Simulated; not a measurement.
# In2Hg: a trial structure relaxed

Aim: relax In2Hg from this start, TbCd2 type (P6/mmm, No. 191), and see where it ends.

Program: an electronic-structure code. Level of theory: DFT PBE, scalar-relativistic, plane waves, PAW. These are calculated values, not measurements.

### Step 1. The structure to begin with

It takes space group P6/mmm (No. 191, hexagonal). Conventional cell: a = 4.816 Å, b = 4.816 Å, c = 3.388 Å, α = 90.00°, β = 90.00°, γ = 120.00°. Around In (site symmetry -6m2) lie 3 In at 2.78 Å. Around Hg (site symmetry 6/mmm) lie 12 In at 3.26 Å and 2 Hg at 3.39 Å.

Structure file:

```cif
data_structure
_symmetry_space_group_name_H-M 'P 1'
_symmetry_Int_Tables_number 1
_cell_length_a 4.8162
_cell_length_b 4.8162
_cell_length_c 3.3875
_cell_angle_alpha 90.000
_cell_angle_beta 90.000
_cell_angle_gamma 120.000
_cell_volume 68.05
loop_
_atom_site_label
_atom_site_type_symbol
_atom_site_fract_x
_atom_site_fract_y
_atom_site_fract_z
_atom_site_occupancy
In1 In 0.33333 0.66667 0.50000 1
In2 In 0.66667 0.33333 0.50000 1
Hg1 Hg 0.00000 0.00000 0.00000 1
```

### Step 2. Quick check of gap, pressure and forces

input.yaml reads:

```yaml
crystal:
  lattice:
    - [4.8161513332, 0.0, 0.0]
    - [-2.4080756666, 4.1709094031, 0.0]
    - [0.0, 0.0, 3.3875084312]
  atoms:
    - { symbol: In, position: [0.3333333333, 0.6666666667, 0.5] }
    - { symbol: In, position: [0.6666666667, 0.3333333333, 0.5] }
    - { symbol: Hg, position: [0.0, 0.0, 0.0] }
basis:
  ecutwfc: 420
kpoints:
  mp_grid: { grid: [6, 6, 6] }
hamiltonian:
  xc: pbe
scf:
  occupations: { method: gaussian, width: 0.1 }
  lower_state_search: "off"
output:
  forces: true
  stress: true
  eigenvalues: true
```

Command:

```console
$ dft run input.yaml --threads 1 --pin off --max-ram 2560MiB --backend cpu --events-out ev --progress --plain --runs-dir out
```

What it wrote, shortened:

```text
[...]
SCF converged after 6 iterations
Free energy (F): -25008.393483 eV
[...]
E sigma→0 (E₀):  -25008.384962 eV
Entropy (-TS):   -0.017042 eV (-5.681 meV/atom)
Fermi energy:    13.747154 eV
[...]
--- Forces (eV/Å), atoms counted from 1 ---
  atom   1  In    -0.00000000    -0.00000000     0.00000000
  atom   2  In    -0.00000000     0.00000000    -0.00000000
  atom   3  Hg    -0.00000000     0.00000000     0.00000000
[...]
--- Stress (GPa, compression-positive) ---
       14.351233      -0.000000       0.000000
        0.000000      14.351233       0.000000
        0.000000       0.000000       7.222402
  P = ⅓ Tr σ = 11.9750 GPa (119.750 kbar)
--- Band table (eV; the first three rows and the last of 28) ---
  k-point 0: bands = ["-101.5485", "-49.9932", "-49.9932", "-49.9798", "-1.6329", "-1.4329", "-1.4329", "-1.2977", "-1.2977", "-1.1642", "-1.1642", "-1.1274", "-0.9979", "-0.9979", "3.2378", "6.0513", "6.2603", "6.2603", "6.7363", "6.7363", "12.6450", "12.8807", "13.7032", "13.7032", [...]
[...]
```

It took 3 s on 1 thread of Arm Neoverse V1, shared host; peak memory 0.35 GiB.

From the probe: pressure 12.0 GPa, largest force 0.00 eV/Å, gap on this mesh none (metal). With stress or forces this large, a rough relaxation on a coarse mesh goes ahead of the careful one.

### Step 3. Coarse relaxation

input.yaml: that of step 2 with these lines changed.

```diff
@@ -22 +22,6 @@
   eigenvalues: true
+relax:
+  adjacent_minimum: "off"
+  f_tol: 0.04
+  max_steps: 70
+  cell: { stress_tol: 0.4 }
```

Command:

```console
$ dft run input.yaml --threads 1 --pin off --max-ram 2560MiB --backend cpu --events-out ev --progress --plain --runs-dir out
```

What it wrote:

```text
Warning: RAYON_NUM_THREADS=1 ignored (pool sized by the plan → 1); use --threads N
Engine: dft, aarch64-unknown-linux-gnu
Pseudopotentials: kind: paw
Pseudopotential: In, paw, valence charge 13, recommended cutoff 420 eV (normal), In.paw
Pseudopotential: Hg, paw, valence charge 20, recommended cutoff 420 eV (normal), Hg.paw
Functional definition: PBE
  parameter kappa = 0.804
  parameter beta = 0.06672455060314922
  exchange = pbe_x(kappa = kappa, mu = beta*pi^2/3)
  correlation = pbe_c(beta = beta)
Crystal: 3 atoms, lattice volume = 68.047 Å³
Basis set: ecut = 420 eV, 1283 PW (Γ), exchange–correlation on 72×72×48 points (8 copies of the dense FFT grid, shifted against one another)
Bands: 28, of which v1, the nominal top of the filled ones, is band 23 counted from 1 (22 counted from 0)
Symmetry: 24 space group operations
Space group: P6/mmm (ITA 191), of the structure as read, at distance tolerance 4.1e-5 Å
k-points: 28 of 216
Non-local potential: In, projectors of the file, l = 0: 2, l = 1: 2, l = 2: 2, l = 3: 2
Non-local potential: Hg, projectors of the file, l = 0: 3, l = 1: 2, l = 2: 2, l = 3: 1
PAW form: soft (Blöchl's): semilocal exchange-correlation on the pseudo side does not see the compensation charge
PAW one-centre angular grid: In, 590 points (default); XC on 64 Gauss nodes
PAW one-centre angular grid: Hg, 590 points (default); XC on 64 Gauss nodes
Initial density: superposition of atomic densities (neutral atoms: chi_scale 0, normalization atom), corrected by the library's trained network
Initial wavefunctions: pseudopotential atomic-orbital guess
Functional: x = pbe(κ = 0.804, μ = 0.2195149727645171), c = pbe(β = 0.06672455060314922)
SCF iter   1: F=—  HF=-25008.394178 eV  |F-HF|=—  |Δ(HF+E_count)|=         —  Δρ=2.08e-3  dr2=5.48e-3  ethr=1.77e-3  ⟨swp⟩=6.1  Hψ=3182  notcnv=0
preconditioner: auto → Kerker (q_TF=auto, 2.556 Å⁻¹)  [metal: Δε(μ)=0.028 eV  Ē_g=14.407 eV  σ=0.100 eV  W_gap=0.16  n_scr=20 (ndim 8)  ℏωp=27.7 eV  f_vac=0.000  D(μ)=3.39/eV (n_scr^D=26)]
SCF iter   2: F=—  HF=-25008.394120 eV  |F-HF|=—  |Δ(HF+E_count)|=   5.73e-5  Δρ=1.34e-3  dr2=2.58e-3  ethr=1.19e-5  ⟨swp⟩=1.9  Hψ=1091  notcnv=0
SCF iter   3: F=—  HF=-25008.393521 eV  |F-HF|=—  |Δ(HF+E_count)|=   5.99e-4  Δρ=3.30e-4  dr2=1.81e-4  ethr=5.61e-6  ⟨swp⟩=2.0  Hψ=934  notcnv=0
SCF iter   4: F=—  HF=-25008.393480 eV  |F-HF|=—  |Δ(HF+E_count)|=   4.16e-5  Δρ=8.82e-5  dr2=7.06e-6  ethr=3.93e-7  ⟨swp⟩=2.0  Hψ=1002  notcnv=0
SCF iter   5: F=—  HF=-25008.393483 eV  |F-HF|=—  |Δ(HF+E_count)|=   3.60e-6  Δρ=3.44e-5  dr2=7.40e-7  ethr=1.53e-8  ⟨swp⟩=2.7  Hψ=1375  notcnv=0
SCF iter   6: F=-25008.393483 eV  HF=-25008.393483 eV  |F-HF|=2.04e-8  |Δ(HF+E_count)|=   3.37e-8  Δρ=9.87e-6  dr2=6.43e-8  ethr=2.17e-10  ⟨swp⟩=7.0  Hψ=3311  notcnv=0
SCF 1 converged in 6 iterations: F = -25008.393483 eV  dr2 = 6.43e-8
relax step   1: F+E_penalty+E_count = -25008.39348334 eV  Δ(F+E_penalty+E_count) = +0.000e0 eV  max|allowed force component| = 1.542e-16 eV/Å  Δτ_max = 0.0000 Å  P = +11.975 GPa  Ω = 68.047 Å³  (6 SCF iters, dr2 threshold 1.00e-7 eV, accepted)
Crystal: 3 atoms, lattice volume = 76.732 Å³
Basis set: ecut = 420 eV, 1529 PW (Γ), exchange–correlation on 72×72×48 points (8 copies of the dense FFT grid, shifted against one another)
Initial density: handed on by an earlier stage of this run
Initial wavefunctions: those handed on with the density
iter 1 solved again at ethr=1.43e-4 eV; its pass at ethr=3.10e-3 eV (dr2=6.60e-2 eV) is discarded
SCF iter   1: F=—  HF=-25008.852237 eV  |F-HF|=—  |Δ(HF+E_count)|=         —  Δρ=6.38e-3  dr2=6.69e-2  ethr=1.43e-4  ⟨swp⟩=1.0  Hψ=4538  notcnv=0
preconditioner: auto → Kerker (q_TF=auto, 2.505 Å⁻¹)  [metal: Δε(μ)=0.068 eV  Ē_g=13.904 eV  σ=0.100 eV  W_gap=0.37  n_scr=26 (ndim 8)  ℏωp=26.1 eV  f_vac=0.000  D(μ)=2.07/eV (n_scr^D=8)]
SCF iter   2: F=—  HF=-25008.838736 eV  |F-HF|=—  |Δ(HF+E_count)|=   1.35e-2  Δρ=3.55e-3  dr2=2.37e-2  ethr=1.43e-4  ⟨swp⟩=1.5  Hψ=807  notcnv=0
SCF iter   3: F=—  HF=-25008.832197 eV  |F-HF|=—  |Δ(HF+E_count)|=   6.54e-3  Δρ=1.05e-3  dr2=1.60e-3  ethr=5.15e-5  ⟨swp⟩=2.0  Hψ=996  notcnv=0
SCF iter   4: F=—  HF=-25008.831840 eV  |F-HF|=—  |Δ(HF+E_count)|=   3.57e-4  Δρ=2.08e-4  dr2=7.32e-5  ethr=3.47e-6  ⟨swp⟩=1.8  Hψ=1018  notcnv=0
SCF iter   5: F=—  HF=-25008.831829 eV  |F-HF|=—  |Δ(HF+E_count)|=   1.08e-5  Δρ=7.62e-5  dr2=5.83e-6  ethr=1.59e-7  ⟨swp⟩=2.0  Hψ=941  notcnv=0
SCF iter   6: F=—  HF=-25008.831829 eV  |F-HF|=—  |Δ(HF+E_count)|=   2.15e-7  Δρ=2.20e-5  dr2=5.95e-7  ethr=1.27e-8  ⟨swp⟩=3.0  Hψ=1313  notcnv=0
SCF iter   7: F=-25008.831829 eV  HF=-25008.831829 eV  |F-HF|=2.91e-8  |Δ(HF+E_count)|=   1.05e-7  Δρ=8.39e-6  dr2=7.46e-8  ethr=6.52e-10  ⟨swp⟩=6.5  Hψ=3232  notcnv=0
SCF 2 converged in 7 iterations: F = -25008.831829 eV  dr2 = 7.46e-8
relax step   2: F+E_penalty+E_count = -25008.83182870 eV  Δ(F+E_penalty+E_count) = -4.383e-1 eV  max|allowed force component| = 1.079e-16 eV/Å  Δτ_max = 0.0000 Å  P = +3.746 GPa  Ω = 76.732 Å³  energy of the carried Pulay correction = -2.968e-3 eV  (7 SCF iters, dr2 threshold 3.00e-7 eV, accepted)
Crystal: 3 atoms, lattice volume = 81.204 Å³
Basis set: ecut = 420 eV, 1613 PW (Γ), exchange–correlation on 72×72×48 points (8 copies of the dense FFT grid, shifted against one another)
iter 1 solved again at ethr=3.10e-5 eV; its pass at ethr=3.10e-3 eV (dr2=1.42e-2 eV) is discarded
SCF iter   1: F=—  HF=-25008.945984 eV  |F-HF|=—  |Δ(HF+E_count)|=         —  Δρ=3.10e-3  dr2=1.44e-2  ethr=3.10e-5  ⟨swp⟩=2.0  Hψ=4590  notcnv=0
preconditioner: auto → Kerker (q_TF=auto, 2.482 Å⁻¹)  [metal: Δε(μ)=0.066 eV  Ē_g=13.633 eV  σ=0.100 eV  W_gap=0.33  n_scr=26 (ndim 8)  ℏωp=25.4 eV  f_vac=0.000  D(μ)=2.44/eV (n_scr^D=20)]
SCF iter   2: F=—  HF=-25008.943207 eV  |F-HF|=—  |Δ(HF+E_count)|=   2.78e-3  Δρ=1.84e-3  dr2=5.40e-3  ethr=3.10e-5  ⟨swp⟩=1.1  Hψ=794  notcnv=0
SCF iter   3: F=—  HF=-25008.941796 eV  |F-HF|=—  |Δ(HF+E_count)|=   1.41e-3  Δρ=4.95e-4  dr2=3.32e-4  ethr=1.17e-5  ⟨swp⟩=2.0  Hψ=1001  notcnv=0
SCF iter   4: F=—  HF=-25008.941730 eV  |F-HF|=—  |Δ(HF+E_count)|=   6.52e-5  Δρ=9.82e-5  dr2=1.35e-5  ethr=7.21e-7  ⟨swp⟩=2.1  Hψ=947  notcnv=0
SCF iter   5: F=—  HF=-25008.941721 eV  |F-HF|=—  |Δ(HF+E_count)|=   9.51e-6  Δρ=3.61e-5  dr2=9.89e-7  ethr=2.93e-8  ⟨swp⟩=2.4  Hψ=1306  notcnv=0
SCF iter   6: F=-25008.941721 eV  HF=-25008.941721 eV  |F-HF|=6.51e-8  |Δ(HF+E_count)|=   2.34e-8  Δρ=9.79e-6  dr2=1.30e-7  ethr=6.52e-10  ⟨swp⟩=5.6  Hψ=3357  notcnv=0
SCF 3 converged in 6 iterations: F = -25008.941721 eV  dr2 = 1.30e-7
relax step   3: F+E_penalty+E_count = -25008.94172074 eV  Δ(F+E_penalty+E_count) = -1.099e-1 eV  max|allowed force component| = 8.943e-17 eV/Å  Δτ_max = 0.0000 Å  P = +0.766 GPa  Ω = 81.204 Å³  energy of the carried Pulay correction = -4.361e-3 eV  (6 SCF iters, dr2 threshold 3.00e-7 eV, accepted)
Crystal: 3 atoms, lattice volume = 82.409 Å³
iter 1 solved again at ethr=1.59e-6 eV; its pass at ethr=3.10e-3 eV (dr2=7.32e-4 eV) is discarded
SCF iter   1: F=—  HF=-25008.945704 eV  |F-HF|=—  |Δ(HF+E_count)|=         —  Δρ=6.58e-4  dr2=8.41e-4  ethr=1.59e-6  ⟨swp⟩=2.3  Hψ=4353  notcnv=0
preconditioner: auto → Kerker (q_TF=auto, 2.476 Å⁻¹)  [metal: Δε(μ)=0.128 eV  Ē_g=13.578 eV  σ=0.100 eV  W_gap=0.49  n_scr=26 (ndim 8)  ℏωp=25.2 eV  f_vac=0.000  D(μ)=2.79/eV (n_scr^D=26)]
SCF iter   2: F=—  HF=-25008.945539 eV  |F-HF|=—  |Δ(HF+E_count)|=   1.65e-4  Δρ=3.54e-4  dr2=2.90e-4  ethr=1.59e-6  ⟨swp⟩=1.9  Hψ=843  notcnv=0
SCF iter   3: F=—  HF=-25008.945445 eV  |F-HF|=—  |Δ(HF+E_count)|=   9.40e-5  Δρ=1.06e-4  dr2=2.83e-5  ethr=6.30e-7  ⟨swp⟩=2.0  Hψ=962  notcnv=0
SCF iter   4: F=—  HF=-25008.945437 eV  |F-HF|=—  |Δ(HF+E_count)|=   7.74e-6  Δρ=3.58e-5  dr2=1.59e-6  ethr=6.16e-8  ⟨swp⟩=2.0  Hψ=966  notcnv=0
SCF iter   5: F=-25008.945437 eV  HF=-25008.945437 eV  |F-HF|=6.58e-8  |Δ(HF+E_count)|=   3.43e-7  Δρ=1.23e-5  dr2=1.52e-7  ethr=6.52e-10  ⟨swp⟩=6.4  Hψ=3652  notcnv=0
SCF 4 converged in 5 iterations: F = -25008.945437 eV  dr2 = 1.52e-7
relax step   4: F+E_penalty+E_count = -25008.94543652 eV  Δ(F+E_penalty+E_count) = -3.716e-3 eV  max|allowed force component| = 1.850e-17 eV/Å  Δτ_max = 0.0000 Å  P = +0.228 GPa  Ω = 82.409 Å³  energy of the carried Pulay correction = -4.701e-3 eV  (5 SCF iters, dr2 threshold 3.00e-7 eV, accepted)
Initial wavefunctions: pseudopotential atomic-orbital guess (no wavefunctions were taken with the density)
iter 1 solved again at ethr=3.05e-8 eV; its pass at ethr=3.10e-3 eV (dr2=1.40e-5 eV) is discarded
SCF iter   1: F=—  HF=-25008.947430 eV  |F-HF|=—  |Δ(HF+E_count)|=         —  Δρ=6.36e-4  dr2=1.15e-5  ethr=3.05e-8  ⟨swp⟩=3.9  Hψ=5407  notcnv=0
preconditioner: auto → Kerker (q_TF=auto, 2.476 Å⁻¹)  [metal: Δε(μ)=0.128 eV  Ē_g=13.571 eV  σ=0.100 eV  W_gap=0.49  n_scr=26 (ndim 8)  ℏωp=25.2 eV  f_vac=0.000  D(μ)=2.79/eV (n_scr^D=26)]
SCF iter   2: F=—  HF=-25008.949272 eV  |F-HF|=—  |Δ(HF+E_count)|=   1.84e-3  Δρ=3.23e-4  dr2=2.80e-6  ethr=2.49e-8  ⟨swp⟩=2.1  Hψ=1059  notcnv=0
SCF iter   3: F=—  HF=-25008.949898 eV  |F-HF|=—  |Δ(HF+E_count)|=   6.26e-4  Δρ=2.14e-5  dr2=3.08e-8  ethr=6.08e-9  ⟨swp⟩=2.0  Hψ=1032  notcnv=0
SCF iter   4: F=—  HF=-25008.949900 eV  |F-HF|=—  |Δ(HF+E_count)|=   2.27e-6  Δρ=2.49e-6  dr2=3.49e-9  ethr=4.17e-12  ⟨swp⟩=5.9  Hψ=3143  notcnv=0
SCF iter   5: F=-25008.949900 eV  HF=-25008.949900 eV  |F-HF|=3.93e-10  |Δ(HF+E_count)|=   1.37e-8  Δρ=5.82e-7  dr2=7.10e-10  ethr=4.17e-12  ⟨swp⟩=4.0  Hψ=2425  notcnv=0
SCF 5 converged in 5 iterations: F = -25008.949900 eV  dr2 = 7.10e-10
relax step   5: F+E_penalty+E_count = -25008.94989999 eV  Δ(F+E_penalty+E_count) = -4.463e-3 eV  max|allowed force component| = 5.551e-17 eV/Å  Δτ_max = 0.0000 Å  P = +0.293 GPa  Ω = 82.409 Å³  stress off target by 3.39e-1 GPa  SCF on the basis re-selected at this cell (its energy is not comparable with the rows above)  (5 SCF iters)
basis re-selected at this cell: Δ(F+E_penalty+E_count) = -4.463e-3 eV, ΔP = +0.065 GPa vs the last step (what re-selecting the basis moved, of the pressure what is left beyond the Pulay correction that the steps carried, after the strain that the cell walked since its last selection, with what the two solves' SCF thresholds leave and, on support functions, any second-order correction that the steps lacked; it is no measure of the basis error at this ecutwfc). This SCF's stress stands 3.39e-1 GPa from its target on what of the cell is left free (relax.cell.stress_tol is 4.00e-1 GPa) and its largest allowed force component is 5.55e-17 eV/Å (relax.f_tol is 4.00e-2 eV/Å): within both
SCF converged after 5 iterations
Free energy (F): -25008.949900 eV
Harris-Foulkes:  -25008.949900 eV  (|F-HF|=3.93e-10)
Internal energy: -25008.935955 eV  (E = F + TS)
E sigma→0 (E₀):  -25008.942928 eV
Entropy (-TS):   -0.013945 eV (-4.648 meV/atom)
Fermi energy:    10.395762 eV
--- Per-component energies (eV) ---
  E_band       = -513.125205
  E_kinetic    = 1085.840572
  E_local      = -5156.576443  (includes V_loc(G=0)·N_el)
  E_nonlocal   = 804.209866
  E_hartree    = 2127.670872
  E_xc         = -652.102007
  E_vxc        = -461.699374  (∫ρ·V_xc dr)
  E_paw        = -18248.825463  (= ΣΔE_a)
  E_vpaw       = -1040.241799  (= ΣTr[D̂ρ^β])
  E_aug_tail   = 0.000988  (compensation charges beyond the density's cutoff)
  E_ewald      = -4969.154340
  E_smearing   = -0.013945  (= −TS)
  E_closure    = -0.000000  (closes the sum)
  Σ components = -25008.949900   (vs F -25008.949900, Δ=0.00e0)
--- Forces (eV/Å), atoms counted from 1 ---
  atom   1  In    -0.00000000    -0.00000000    -0.00000000
  atom   2  In     0.00000000     0.00000000     0.00000000
  atom   3  Hg     0.00000000     0.00000000     0.00000000
  max |Σ_I F_I| component: 9.25e-18 eV/Å
--- Stress (GPa, compression-positive) ---
        0.339169      -0.000000      -0.000000
        0.000000       0.339169      -0.000000
       -0.000000      -0.000000       0.201411
  P = ⅓ Tr σ = 0.2932 GPa (2.932 kbar)
--- Band table (eV; the first three rows and the last of 28) ---
  k-point 0: bands = ["-104.2088", "-52.6539", "-52.6539", "-52.6364", "-4.3554", "-4.2027", "-4.2027", "-4.1113", "-4.1038", "-4.1038", "-4.0452", "-4.0452", "-3.9616", "-3.9616", "1.5595", "3.4708", "3.7437", "3.7437", "4.1167", "4.1167", "8.3527", "8.8738", "10.3171", "10.3171", "10.8745", "10.8745", "14.8297", "18.6271"]
  k-point 1: bands = ["-104.2088", "-52.6538", "-52.6538", "-52.6384", "-4.3016", "-4.2005", "-4.2005", "-4.1331", "-4.1331", "-4.0446", "-4.0432", "-4.0432", "-3.9807", "-3.9807", "1.9424", "3.6738", "3.7908", "3.7908", "3.9978", "3.9978", "8.6906", "8.9043", "10.5714", "10.5714", "11.3771", "11.3771", "12.4856", "17.9267"]
  k-point 2: bands = ["-104.2087", "-52.6535", "-52.6535", "-52.6424", "-4.2004", "-4.2004", "-4.1950", "-4.1859", "-4.1859", "-4.0393", "-4.0393", "-4.0184", "-4.0184", "-3.9094", "3.0302", "3.7803", "3.7803", "3.8831", "3.8831", "4.1111", "7.8939", "9.7337", "11.2105", "11.2145", "11.2145", "12.7493", "12.7493", "14.5277"]
  k-point 27: bands = ["-104.2087", "-52.6534", "-52.6534", "-52.6444", "-4.3631", "-4.2562", "-4.2038", "-4.2038", "-4.1336", "-4.1336", "-4.0109", "-3.8889", "-3.8889", "-3.8348", "3.4480", "3.4480", "3.8981", "3.8981", "4.2674", "7.0518", "7.0518", "8.1830", "8.5388", "9.0637", "9.0637", "14.9992", "15.6881", "15.6881"]
--- Relaxed structure (4 steps of the walk, 4 accepted, 1 SCFs on fresh bases) ---
  F+E_penalty+E_count = -25008.94989999 eV   max|allowed force component| = 5.551e-17 eV/Å   (the final SCF, on the basis selected at the relaxed cell)
  cell:  # Å, volume = 82.4087 Å³
    - [5.279522392639679, -3.0292998152694963e-34, -3.4079622921781825e-34]
    - [-2.6397611963198395, 4.572200511874762, -1.10853405079625e-33]
    - [4.261402084283428e-34, -1.0387167580440855e-33, 3.4139171261497685]
  atoms:
    - { symbol: In, position: [0.33333333333333337, 0.6666666666666667, 0.49999999999999994] }
    - { symbol: In, position: [0.6666666666666667, 0.33333333333333337, 0.49999999999999994] }
    - { symbol: Hg, position: [2.4438538385494497e-35, 3.110419537784315e-35, -2.576191391917283e-35] }
```

Wall time 18 s (1 thread of Arm Neoverse V1, shared host); peak memory 0.37 GiB.

The steps of the relaxation:

```csv
step,energy from step 1 (eV/cell),largest force component (eV/Å),pressure (GPa),volume (Å³)
1,0.0000,0.0000,11.97,68.05
2,-0.4383,0.0000,3.75,76.73
3,-0.5482,0.0000,0.77,81.20
4,-0.5520,0.0000,0.23,82.41
5,-0.5564,0.0000,0.29,82.41
```

Step 1 is the start. Step 5 repeats the geometry before it on a plane-wave basis chosen anew for that cell, so its energy need not be comparable with the rows above.

|  | before | after | change |
| --- | --- | --- | --- |
| a (Å) | 4.816 | 5.280 | +9.6 % |
| b (Å) | 4.816 | 5.280 | +9.6 % |
| c (Å) | 3.388 | 3.414 | +0.8 % |
| volume (Å³/atom) | 22.68 | 27.47 | +21.1 % |
| shortest distance (Å) | 2.781 | 3.048 | +9.6 % |
| space group (0.01 Å) | P6/mmm | P6/mmm | same |

The run keeps the 24 symmetry operations of the start, so it could not have lowered the symmetry.

(Part 1 of 2 ends here.)
